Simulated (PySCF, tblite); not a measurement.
# C₉H₉Al: geometry, infrared bands and NMR shifts

Wanted: the infrared bands and NMR shifts of C₉H₉Al (`CC#CCC#[C][AlH][C]#CC`), by calculation.

Computed with tblite 0.8.0 and PySCF 2.14.0, with density-fitted response routines of our own, on a single molecule in the gas phase. Atoms count from 0, in the outputs and in this text.

## (1) The molecule as given

19 atoms, charge 0, multiplicity 1; geometry from: force field or distance geometry start.

Bonds of the start (Å): C0–C1 1.48, C1–C2 1.21, C2–C3 1.46, C3–C4 1.46, C4–C5 1.21, C5–Al6 1.96, Al6–C7 1.95, C7–C8 1.21, C8–C9 1.48, C0–H10 1.10, C0–H11 1.12, C0–H12 1.12, C3–H13 1.13, C3–H14 1.12, Al6–H15 1.63, C9–H16 1.10, C9–H17 1.13, C9–H18 1.11.

## (2) Optimising the geometry with GFN2-xTB

The job: settings as JSON, then the geometry in Å.

```
{"job": {"kind": "relax", "xc": "GFN2-xTB", "basis": "xTB"}, "charge": 0, "multiplicity": 1}
C      5.244500     0.205700    -1.202300
C      4.009700    -0.481200    -0.745700
C      3.030600    -1.076400    -0.349700
C      1.833500    -1.791100     0.095200
C      0.798700    -0.804800     0.394500
C     -0.071200     0.001200     0.622100
Al    -1.496600     1.290900     0.998500
C     -3.335900     0.733200     0.643000
C     -4.464100     0.366900     0.403400
C     -5.846400    -0.087100     0.135400
H      5.168000     0.482700    -2.260700
H      6.081100    -0.535100    -1.127600
H      5.421000     1.054900    -0.496400
H      1.474400    -2.522900    -0.683300
H      2.057300    -2.421000     0.987900
H     -1.281800     2.140600     2.372500
H     -6.303500     0.493900    -0.684400
H     -5.820400    -1.187900    -0.129600
H     -6.508700     0.008600     1.019700
```

On the command line:

```bash
$ OMP_NUM_THREADS=1 python probes_run.py task.json out
```

One launch serves the whole session: the jobs run in the order shown.

**Question.** This job is followed by: GFN2-xTB harmonic vibrations, gas phase; GIAO PBE0/pcSseg-1 NMR shielding, non-relativistic, gas phase. Predict these results of the whole session: strongest single infrared mode (GFN2-xTB); zero-point energy (GFN2-xTB); ¹³C shifts against TMS (PBE0/pcSseg-1); ¹H shifts against TMS (PBE0/pcSseg-1, means over atoms taken as alike); ²⁷Al shifts against AlH4- (PBE0/pcSseg-1).

**Answer**, as computed:

| quantity | value |
| --- | --- |
| strongest single infrared mode (GFN2-xTB) | 668 cm⁻¹, 685 km/mol |
| zero-point energy (GFN2-xTB) | 84.6 kcal/mol |
| ¹³C shifts against TMS (PBE0/pcSseg-1) | 117.7, 115.8, 95.8, 94.9, 84.2, 78.8, 13.7, 6.6, 4.7 ppm |
| ¹H shifts against TMS (PBE0/pcSseg-1, means over atoms taken as alike) | 4.51, 3.34, 2.11, 1.99 ppm |
| ²⁷Al shifts against AlH4- (PBE0/pcSseg-1) | 110.3 ppm |

What this shows: The optimisation took 105 steps and gained 0.612 eV; among the close pairs (by a distance rule), Al6–H15 changed most, from 1.630 to 1.545 Å. The lowest mode is slightly imaginary (2i cm⁻¹), a soft motion within the noise of the Hessian, so the minimum is not strictly shown. The strongest single mode, at 668 cm⁻¹, moves mainly H15. Unscaled tight-binding wavenumbers are off by several per cent, some by more. Its intensities can rank the bands wrongly.

Wall times with 19 atoms in the input: PBE0/pcSseg-1 NMR shielding in PySCF, 73 s, on one thread of Arm Neoverse N1. The hosts were shared with other jobs.
